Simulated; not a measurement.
# TiF2 (singlet): the correlation ladder at a displaced geometry (v2), def2-SVP

One table from this session's results is given with a row withheld; the runs are named, their logs left out.

Program: an electronic-structure code, Gaussian basis. Level of theory: def2-SVP, core rule «outside noble gas», up to 11 orbitals frozen. These are calculated values, not measurements.

Plan: UHF; CCSD(T) on RHF; CCSD(T) on UHF; CISD; CCSDT(Q) on RHF; CASSCF and MRCISD+Q, 8 electrons in 8 orbitals; CASSCF and NEVPT2, 8 electrons in 8 orbitals.

14 further runs of the same task are left out: 7 that didn't finish, 7 set aside as unsound or not needed.

## The system

The geometry is a PBE0/def2-TZVP stationary point (not a proven minimum) with its atoms shifted at random (size 0.100 Å).

3 atoms, charge 0, spin multiplicity 1.

Atoms are counted from 1 here; the program's logs count them from 0.

Bond lengths: Ti1–F2 1.821 Å, Ti1–F3 1.830 Å. Angles: F2–Ti1–F3 172.0°.

Geometry (Å):

| atom | x (Å) | y (Å) | z (Å) |
| --- | --- | --- | --- |
| Ti1 | 0.08438 | 0.00522 | -0.00500 |
| F2 | -0.08050 | 0.01360 | -1.81821 |
| F3 | -0.00388 | -0.01883 | 1.82321 |

The first run:

in.yaml

```yaml
crystal:
  periodic: [false, false, false]
  atoms:
    - {symbol: Ti, position_ang: [0.084376, 0.005225, -0.005002]}
    - {symbol: F, position_ang: [-0.080498, 0.013599, -1.818209]}
    - {symbol: F, position_ang: [-0.003878, -0.018825, 1.823211]}
basis:
  gaussian: {orbitals: def2-SVP}
magnetization: {spin_polarized: true, initial_magnetization: 0}
hamiltonian: {xc: hf}
output: {orbitals: {seedname: orbitals}}
```

Launch:

```bash
$ dft run in.yaml --threads 1 --pin off --events-out ev --progress --plain --max-ram 2393MiB
```

Steps of the session up to this table: UHF; CCSD(T) on RHF; CCSD(T) on UHF; CISD; CCSDT(Q) on RHF; CASSCF and MRCISD+Q, 8 electrons in 8 orbitals; CASSCF and NEVPT2, 8 electrons in 8 orbitals.

One of the session's tables, all rows but one given; the rest of the session is left out.

```
   method  from RCCSDT(Q) (meV)
      RHF              +12382.6
     RMP2                +693.6
     UMP2                 +82.9
    RCCSD                +319.1
    UCCSD                     ?
 RCCSD(T)                +104.8
 UCCSD(T)                -874.8
   RCCSDT                 +62.9
RCCSDT(Q)                     0
```

Estimate the missing values for UCCSD.

**Answer.** from RCCSDT(Q) (meV): -497.8. In the column «from RCCSDT(Q) (meV)» it lies between UCCSD(T) (-874.8) and RCCSDT(Q) (0).

Not comparable, so not listed: CISD (they don't share determinant, frozen orbitals or solution with the rows shown, or repeat one).

Left out of the table: CASSCF frontier, NEVPT2 frontier, MRCISD frontier, MRCISD+Q frontier (the active space lost an orbital or holds another state than full CI finds).

Limits of these values: The determinant is far from a pure spin state, so its energy mixes those of several spin states (harmless only where they are near-degenerate, as at dissociation). Left out of the table: UHF (another determinant or state than the rows shown). The program flags UCCSD(T) as in doubt, so those rows may rest on another solution; read them beside their warnings. Warnings: restricted reference is unstable; spin contamination; coupled cluster took another determinant than the lowest. Restricted and unrestricted rows rest on different reference determinants; where their highest levels disagree by more than a few hundredths of an eV, they describe different states and don't form one ladder. Warnings in the runs' records: passed over end, large orbital response.

Timing: 7 timed runs behind this (inputs of 3 atoms) took 8.5 s to 2.5 min of wall time each (median 28 s), on one thread of Arm Neoverse V1. For example: CCSD(T)/def2-SVP (2 runs), 23 s to 2.5 min each; CCSDT(Q)/def2-SVP, 2.5 min. Each time covers all that its run computed. The hosts were shared, and the program was a development build.
